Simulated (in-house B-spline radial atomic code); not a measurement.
# Mt²⁺: binding energies from hole states

How much more does a second hole in Mt²⁺ cost because of the first?

Program: in-house B-spline radial atomic code version 1. Level of theory: Dirac-Hartree-Fock, average of configuration, Fermi nucleus, basis-set limit. These are calculated values, not measurements, unless marked.

### 1 The system

* element: meitnerium (Z = 109)
* charge: +2
* electrons: 107
* configuration: [Rn] 5f14 6d5 7s2
* Hamiltonian: Dirac-Coulomb
* nucleus: Fermi, rms radius 6.020 fm

The outer shells:

[Rn] 5f14 6d5 7s2
```
[Rn] core
5f [↑↓][↑↓][↑↓][↑↓][↑↓][↑↓][↑↓]
6d [↑ ][↑ ][↑ ][↑ ][↑ ]
7s [↑↓]
```

The boxes draw the filling by Hund's rule, which heavy ions in jj coupling don't follow; these runs average over all states of the configuration.

The configuration is taken from the isoelectronic series, and need not be the lowest at this charge.

Settings, as recorded:

```ini
Z = 109
electrons = 107.0
configuration = [Rn] 5f14 6d5 7s2
hamiltonian = dirac
method = hf
spin_polarised = False
nucleus = fermi
rms_radius = 6.019619753085271
mass_number = 277
atomic_mass = 277.153525
speed_of_light = 137.035999084
```

From the earlier run of the reference: total energy -43924.648441 hartree. Levels, eight at most:

```tsv
orbital	occupation	energy (eV)	<r> (bohr)
6s1/2	2	-151.39	1.009
6p1/2	2	-112.46	1.085
5f5/2	6	-88.378	0.7632
5f7/2	8	-83.237	0.7819
6p3/2	4	-75.926	1.318
6d3/2	2	-32.546	1.717
6d5/2	3	-30.205	1.820
7s1/2	2	-28.263	2.443
```

Single holes known from earlier runs (ΔSCF): 1s 178702.1 eV, 2p3/2 25669.0 eV, 4s 2773.04 eV, 4p3/2 1897.26 eV, 4d3/2 1526.96 eV, 4f7/2 903.78 eV, 5p1/2 621.77 eV, 5d5/2 265.55 eV, 6s 148.11 eV, 6p1/2 109.50 eV.

### 2 The 1s and 2p3/2 holes

In configurations, a minus sign after the shell means j = l − 1/2 and a plus sign j = l + 1/2; the count of electrons follows.

Settings: those of step 1 with these lines changed.

```diff
@@ -1,4 +1,4 @@
 Z = 109
-electrons = 107.0
-configuration = [Rn] 5f14 6d5 7s2
+electrons = 105.0
+configuration = 1s1 2s2 2p-2 2p+3 3s2 3p6 3d10 4s2 4p6 4d10 4f14 5s2 5p6 5d10 5f14 6s2 6p6 6d5 7s2
 hamiltonian = dirac
```

Results of the run (chosen fields of its result record, rounded):

```text
{
  "status": "converged",
  "iterations": 10,
  "energy [hartree]": {"total": -36393.8004319, "kinetic": 49286.1934576, "nuclear": -99906.2805254, "coulomb": 14738.7958827, "exact_exchange": -512.50924665},
  "breit [hartree]": {"gaunt": 39.68686, "retardation": -5.159194, "frequency_dependence": -0.9908019},
  "qed [hartree]": {"self_energy": 48.24799, "uehling": -16.08607, "wichmann_kroll": 0.9979956},
  "recoil [hartree]": 0.04114937,
  "total_with_corrections [hartree]": -36327.0624959,
  "orbitals [hartree, bohr; first row names the columns]": [
    ["name", "occ", "eps", "<r>"],
    ["1s1/2", 1.0, -6677.7641, 0.010323],
    ["2s1/2", 2.0, -1363.483, 0.041973],
    ["2p1/2", 2.0, -1336.8842, 0.032673],
    ["2p3/2", 3.0, -980.40241, 0.045604],
    ["3s1/2", 2.0, -371.55461, 0.11034],
    ["3p1/2", 2.0, -355.9244, 0.10181],
    ["3p3/2", 4.0, -268.53636, 0.12433],
    ["3d3/2", 4.0, -241.65876, 0.10588],
    ["3d5/2", 6.0, -225.77679, 0.11229],
    ["4s1/2", 2.0, -108.83452, 0.23625],
    ["4p1/2", 2.0, -100.66955, 0.23108],
    ["4p3/2", 4.0, -75.614474, 0.27167],
    ["4d3/2", 4.0, -62.045573, 0.2625],
    ["4d5/2", 6.0, -57.71779, 0.27388],
    ["4f5/2", 6.0, -39.442391, 0.2529],
    ["4f7/2", 8.0, -38.183348, 0.2582],
    ["5s1/2", 2.0, -29.95799, 0.47105],
    ["5p1/2", 2.0, -26.158887, 0.47815],
    ["5p3/2", 4.0, -19.122499, 0.55747],
    ["5d3/2", 4.0, -13.240502, 0.5903],
    ["5d5/2", 6.0, -12.158167, 0.61553],
    ["5f5/2", 6.0, -4.9984917, 0.71541],
    ["5f7/2", 8.0, -4.7732372, 0.73208],
    ["6s1/2", 2.0, -7.0817909, 0.96994],
    ["6p1/2", 2.0, -5.609607, 1.0304],
    ["6p3/2", 4.0, -4.0704597, 1.2383],
    ["6d3/2", 2.0, -2.2921161, 1.5133],
    ["6d5/2", 3.0, -2.1631749, 1.5929],
    ["7s1/2", 2.0, -1.8912997, 2.1498]
  ],
  "sum_r [bohr^k]": {"-1": 916.9997, "1": 52.00347, "2": 53.18661},
  "energy_minus_base [hartree]": 7530.84801,
  "energy_minus_base_with_corrections [hartree]": 7477.09614
}
```

Run time: 2.1 s. Hardware: 1 thread, shared host.

energy_minus_base is the energy less that of the reference run.

### 3 The 4f7/2 and 6p1/2 holes

Settings, as recorded:

```ini
Z = 109
electrons = 105.0
configuration = 1s2 2s2 2p6 3s2 3p6 3d10 4s2 4p6 4d10 4f-6 4f+7 5s2 5p6 5d10 5f14 6s2 6p-1 6p+4 6d5 7s2
hamiltonian = dirac
method = hf
spin_polarised = False
nucleus = fermi
rms_radius = 6.019619753085271
mass_number = 277
atomic_mass = 277.153525
speed_of_light = 137.035999084
```

Result record:

```text
{
  "status": "converged",
  "iterations": 10,
  "energy [hartree]": {"total": -43886.7276937, "kinetic": 60759.5686835, "nuclear": -119525.564252, "coulomb": 15512.0057457, "exact_exchange": -632.737871159},
  "breit [hartree]": {"gaunt": 79.62856, "retardation": -8.131553, "frequency_dependence": -2.260215},
  "qed [hartree]": {"self_energy": 74.97372, "uehling": -25.34624, "wichmann_kroll": 1.575909},
  "recoil [hartree]": 0.04354001,
  "total_with_corrections [hartree]": -43766.2439712,
  "orbitals [hartree, bohr; first row names the columns]": [
    ["name", "occ", "eps", "<r>"],
    ["1s1/2", 2.0, -6574.5691, 0.010342],
    ["2s1/2", 2.0, -1329.199, 0.04244],
    ["2p1/2", 2.0, -1290.5891, 0.033254],
    ["2p3/2", 4.0, -948.76646, 0.046072],
    ["3s1/2", 2.0, -359.77328, 0.112],
    ["3p1/2", 2.0, -341.60436, 0.10394],
    ["3p3/2", 4.0, -258.82913, 0.12667],
    ["3d3/2", 4.0, -231.03047, 0.1083],
    ["3d5/2", 6.0, -216.408, 0.11455],
    ["4s1/2", 2.0, -105.28969, 0.24019],
    ["4p1/2", 2.0, -96.561534, 0.23611],
    ["4p3/2", 4.0, -72.841798, 0.27684],
    ["4d3/2", 4.0, -59.34434, 0.26859],
    ["4d5/2", 6.0, -55.266022, 0.27984],
    ["4f5/2", 6.0, -37.659126, 0.25909],
    ["4f7/2", 7.0, -36.466516, 0.26613],
    ["5s1/2", 2.0, -29.006443, 0.47926],
    ["5p1/2", 2.0, -25.081625, 0.48936],
    ["5p3/2", 4.0, -18.456864, 0.56845],
    ["5d3/2", 4.0, -12.670095, 0.60391],
    ["5d5/2", 6.0, -11.684134, 0.62975],
    ["5f5/2", 6.0, -4.7861823, 0.73424],
    ["5f7/2", 8.0, -4.5845023, 0.75136],
    ["6s1/2", 2.0, -6.8420822, 0.98713],
    ["6p1/2", 1.0, -5.4639042, 1.0528],
    ["6p3/2", 4.0, -3.9697847, 1.2633],
    ["6d3/2", 2.0, -2.2127488, 1.5593],
    ["6d5/2", 3.0, -2.1325378, 1.622],
    ["7s1/2", 2.0, -1.8711253, 2.1744]
  ],
  "sum_r [bohr^k]": {"-1": 1097.237, "1": 51.88136, "2": 54.07574},
  "energy_minus_base [hartree]": 37.9207469,
  "energy_minus_base_with_corrections [hartree]": 37.9146666
}
```

Wall time 2 s (1 thread, shared host).

Radial density 4πr²n(r) and radial functions P(r) = rR(r):

```tsv
r (bohr)	4πr²n	4f7/2	6p3/2	6d5/2
0.00141	86.79	0.0000	0.0051	0.0000
0.00221	126.9	0.0000	0.0111	0.0001
0.00347	167.9	0.0000	0.0237	0.0005
0.00546	191.6	0.0001	0.0486	0.0016
0.00859	182.3	0.0005	0.0928	0.0053
0.0135	162.1	0.0026	0.1575	0.0165
0.0212	187.1	0.0126	0.2168	0.0464
0.0334	219.6	0.0557	0.1875	0.1115
0.0525	183.3	0.2102	-0.0279	0.2029
0.0825	216.2	0.6364	-0.2882	0.2145
0.130	173.3	1.4165	-0.0856	-0.0277
0.204	167.0	2.0388	0.4024	-0.3118
0.321	99.79	1.6417	-0.0713	0.0105
0.504	70.88	0.6076	-0.5669	0.4710
0.792	41.13	0.0886	0.5018	-0.1063
1.25	15.22	0.0087	1.0575	-0.8719
1.96	4.836	0.0012	0.4481	-0.7103
3.08	0.6095	0.0001	0.0540	-0.2046
4.84	0.007615	0.0000	0.0013	-0.0155
7.61	1.908e-06	0.0000	0.0000	-0.0001
```

Clear maxima of the radial density (full grid of the record): 0.0055, 0.033, 0.10, 0.20 bohr.

### 4 The 4p3/2 and 6s holes

Settings, as recorded:

```ini
Z = 109
electrons = 105.0
configuration = 1s2 2s2 2p6 3s2 3p6 3d10 4s2 4p-2 4p+3 4d10 4f14 5s2 5p6 5d10 5f14 6s1 6p6 6d5 7s2
hamiltonian = dirac
method = hf
spin_polarised = False
nucleus = fermi
rms_radius = 6.019619753085271
mass_number = 277
atomic_mass = 277.153525
speed_of_light = 137.035999084
```

Result record:

```text
{
  "status": "converged",
  "iterations": 10,
  "energy [hartree]": {"total": -43848.7677531, "kinetic": 60707.9411846, "nuclear": -119433.807488, "coulomb": 15507.6129989, "exact_exchange": -630.514448718},
  "breit [hartree]": {"gaunt": 79.41711, "retardation": -8.092512, "frequency_dependence": -2.227928},
  "qed [hartree]": {"self_energy": 74.90752, "uehling": -25.3408, "wichmann_kroll": 1.575575},
  "recoil [hartree]": 0.04346779,
  "total_with_corrections [hartree]": -43728.4853176,
  "orbitals [hartree, bohr; first row names the columns]": [
    ["name", "occ", "eps", "<r>"],
    ["1s1/2", 2.0, -6575.2955, 0.010342],
    ["2s1/2", 2.0, -1329.5469, 0.042435],
    ["2p1/2", 2.0, -1291.0759, 0.033248],
    ["2p3/2", 4.0, -949.05503, 0.046066],
    ["3s1/2", 2.0, -359.70411, 0.112],
    ["3p1/2", 2.0, -341.59781, 0.10391],
    ["3p3/2", 4.0, -258.74091, 0.12677],
    ["3d3/2", 4.0, -231.00079, 0.10826],
    ["3d5/2", 6.0, -216.42292, 0.11455],
    ["4s1/2", 2.0, -105.00168, 0.2402],
    ["4p1/2", 2.0, -96.457186, 0.23612],
    ["4p3/2", 3.0, -72.84384, 0.27792],
    ["4d3/2", 4.0, -59.28128, 0.26873],
    ["4d5/2", 6.0, -55.191972, 0.27995],
    ["4f5/2", 6.0, -37.587178, 0.2594],
    ["4f7/2", 8.0, -36.405677, 0.26456],
    ["5s1/2", 2.0, -28.99846, 0.48006],
    ["5p1/2", 2.0, -25.121456, 0.48882],
    ["5p3/2", 4.0, -18.455237, 0.56745],
    ["5d3/2", 4.0, -12.705522, 0.6044],
    ["5d5/2", 6.0, -11.707119, 0.62924],
    ["5f5/2", 6.0, -4.8156915, 0.73479],
    ["5f7/2", 8.0, -4.610261, 0.75128],
    ["6s1/2", 1.0, -6.9574282, 0.99433],
    ["6p1/2", 2.0, -5.3792545, 1.0555],
    ["6p3/2", 4.0, -3.9395851, 1.2671],
    ["6d3/2", 2.0, -2.2506794, 1.5452],
    ["6d5/2", 3.0, -2.1328539, 1.6221],
    ["7s1/2", 2.0, -1.8668607, 2.1712]
  ],
  "sum_r [bohr^k]": {"-1": 1096.395, "1": 51.92201, "2": 54.18136},
  "energy_minus_base [hartree]": 75.8806876,
  "energy_minus_base_with_corrections [hartree]": 75.6733202
}
```

Wall time 2 s (1 thread, shared host).

### 5 The 4d3/2 and 5d5/2 holes

Settings, as recorded:

```ini
Z = 109
electrons = 105.0
configuration = 1s2 2s2 2p6 3s2 3p6 3d10 4s2 4p6 4d-3 4d+6 4f14 5s2 5p6 5d-4 5d+5 5f14 6s2 6p6 6d5 7s2
hamiltonian = dirac
method = hf
spin_polarised = False
nucleus = fermi
rms_radius = 6.019619753085271
mass_number = 277
atomic_mass = 277.153525
speed_of_light = 137.035999084
```

Result record:

```text
{
  "status": "converged",
  "iterations": 10,
  "energy [hartree]": {"total": -43857.7932083, "kinetic": 60727.1905789, "nuclear": -119437.003523, "coulomb": 15482.20903, "exact_exchange": -630.189293996},
  "breit [hartree]": {"gaunt": 79.49579, "retardation": -8.114023, "frequency_dependence": -2.259873},
  "qed [hartree]": {"self_energy": 74.98456, "uehling": -25.35105, "wichmann_kroll": 1.576233},
  "recoil [hartree]": 0.04355655,
  "total_with_corrections [hartree]": -43737.4180129,
  "orbitals [hartree, bohr; first row names the columns]": [
    ["name", "occ", "eps", "<r>"],
    ["1s1/2", 2.0, -6575.4346, 0.010342],
    ["2s1/2", 2.0, -1329.9644, 0.042436],
    ["2p1/2", 2.0, -1291.3719, 0.033249],
    ["2p3/2", 4.0, -949.52168, 0.046063],
    ["3s1/2", 2.0, -360.13177, 0.11197],
    ["3p1/2", 2.0, -341.96661, 0.1039],
    ["3p3/2", 4.0, -259.18436, 0.12664],
    ["3d3/2", 4.0, -231.3157, 0.10836],
    ["3d5/2", 6.0, -216.83659, 0.11453],
    ["4s1/2", 2.0, -105.4972, 0.24019],
    ["4p1/2", 2.0, -96.556477, 0.23604],
    ["4p3/2", 4.0, -73.12321, 0.27683],
    ["4d3/2", 3.0, -59.583757, 0.26974],
    ["4d5/2", 6.0, -55.631991, 0.28004],
    ["4f5/2", 6.0, -37.741537, 0.25914],
    ["4f7/2", 8.0, -36.753489, 0.26433],
    ["5s1/2", 2.0, -29.226083, 0.47845],
    ["5p1/2", 2.0, -25.319784, 0.48813],
    ["5p3/2", 4.0, -18.595811, 0.56704],
    ["5d3/2", 4.0, -12.853561, 0.60192],
    ["5d5/2", 5.0, -11.875392, 0.6259],
    ["5f5/2", 6.0, -4.9473183, 0.72815],
    ["5f7/2", 8.0, -4.6918677, 0.74556],
    ["6s1/2", 2.0, -6.9936195, 0.98152],
    ["6p1/2", 2.0, -5.5063155, 1.0468],
    ["6p3/2", 4.0, -4.0232111, 1.2531],
    ["6d3/2", 2.0, -2.2681069, 1.533],
    ["6d5/2", 3.0, -2.1454457, 1.6115],
    ["7s1/2", 2.0, -1.8789054, 2.165]
  ],
  "sum_r [bohr^k]": {"-1": 1096.424, "1": 52.0053, "2": 54.09084},
  "energy_minus_base [hartree]": 66.8552323,
  "energy_minus_base_with_corrections [hartree]": 66.7406248
}
```

It took 2.5 s on 1 thread, shared host.

### 6 The 4s and 5p1/2 holes

Settings, as recorded:

```ini
Z = 109
electrons = 105.0
configuration = 1s2 2s2 2p6 3s2 3p6 3d10 4s1 4p6 4d10 4f14 5s2 5p-1 5p+4 5d10 5f14 6s2 6p6 6d5 7s2
hamiltonian = dirac
method = hf
spin_polarised = False
nucleus = fermi
rms_radius = 6.019619753085271
mass_number = 277
atomic_mass = 277.153525
speed_of_light = 137.035999084
```

Result record:

```text
{
  "status": "converged",
  "iterations": 10,
  "energy [hartree]": {"total": -43798.7031696, "kinetic": 60556.1324055, "nuclear": -119181.532092, "coulomb": 15453.6151934, "exact_exchange": -626.918676163},
  "breit [hartree]": {"gaunt": 79.25906, "retardation": -8.088035, "frequency_dependence": -2.269734},
  "qed [hartree]": {"self_energy": 74.62267, "uehling": -25.21656, "wichmann_kroll": 1.568458},
  "recoil [hartree]": 0.04344385,
  "total_with_corrections [hartree]": -43678.7838599,
  "orbitals [hartree, bohr; first row names the columns]": [
    ["name", "occ", "eps", "<r>"],
    ["1s1/2", 2.0, -6576.6194, 0.010342],
    ["2s1/2", 2.0, -1330.4773, 0.042436],
    ["2p1/2", 2.0, -1292.0699, 0.033247],
    ["2p3/2", 4.0, -950.07048, 0.046059],
    ["3s1/2", 2.0, -360.45772, 0.11205],
    ["3p1/2", 2.0, -342.40665, 0.10391],
    ["3p3/2", 4.0, -259.61091, 0.1266],
    ["3d3/2", 4.0, -231.84317, 0.10822],
    ["3d5/2", 6.0, -217.28255, 0.11451],
    ["4s1/2", 1.0, -106.01467, 0.24076],
    ["4p1/2", 2.0, -96.811427, 0.23622],
    ["4p3/2", 4.0, -73.192865, 0.2768],
    ["4d3/2", 4.0, -59.815088, 0.26823],
    ["4d5/2", 6.0, -55.86161, 0.27948],
    ["4f5/2", 6.0, -38.185898, 0.25861],
    ["4f7/2", 8.0, -37.049299, 0.26383],
    ["5s1/2", 2.0, -29.179453, 0.47771],
    ["5p1/2", 1.0, -25.515301, 0.48903],
    ["5p3/2", 4.0, -18.712125, 0.56622],
    ["5d3/2", 4.0, -12.835959, 0.60233],
    ["5d5/2", 6.0, -11.947383, 0.62508],
    ["5f5/2", 6.0, -4.9719946, 0.72533],
    ["5f7/2", 8.0, -4.7960899, 0.73912],
    ["6s1/2", 2.0, -6.9982171, 0.98028],
    ["6p1/2", 2.0, -5.4966893, 1.045],
    ["6p3/2", 4.0, -4.0280431, 1.2512],
    ["6d3/2", 2.0, -2.2673478, 1.5319],
    ["6d5/2", 3.0, -2.1522566, 1.6058],
    ["7s1/2", 2.0, -1.8787209, 2.1647]
  ],
  "sum_r [bohr^k]": {"-1": 1094.077, "1": 52.04674, "2": 54.04808},
  "energy_minus_base [hartree]": 125.945271,
  "energy_minus_base_with_corrections [hartree]": 125.374778
}
```

Run time: 2.4 s. Hardware: 1 thread, shared host.

### 7 Results

| two holes | ΔSCF (eV) | less the two single holes (eV) |
| --- | --- | --- |
| 1s and 2p3/2 | 204924.8 | 553.68 |
| 4f7/2 and 6p1/2 | 1031.88 | 18.60 |
| 4p3/2 and 6s | 2064.82 | 19.44 |
| 4d3/2 and 5d5/2 | 1819.22 | 26.71 |
| 4s and 5p1/2 | 3427.15 | 32.34 |

What this shows: Two holes cost more than the sum of each, because the second electron leaves a more charged ion. The excess runs from 18.6 eV (4f7/2 and 6p1/2) to 553.7 eV (1s and 2p3/2); it tends to be largest where both holes are compact. Two partly filled shells share a symmetry and can mix in the average, which may lower the energy, in these hole states: 4d3/2 and 5d5/2; 4d3/2; 5d5/2. Values are for the free ion, measured from the vacuum level.
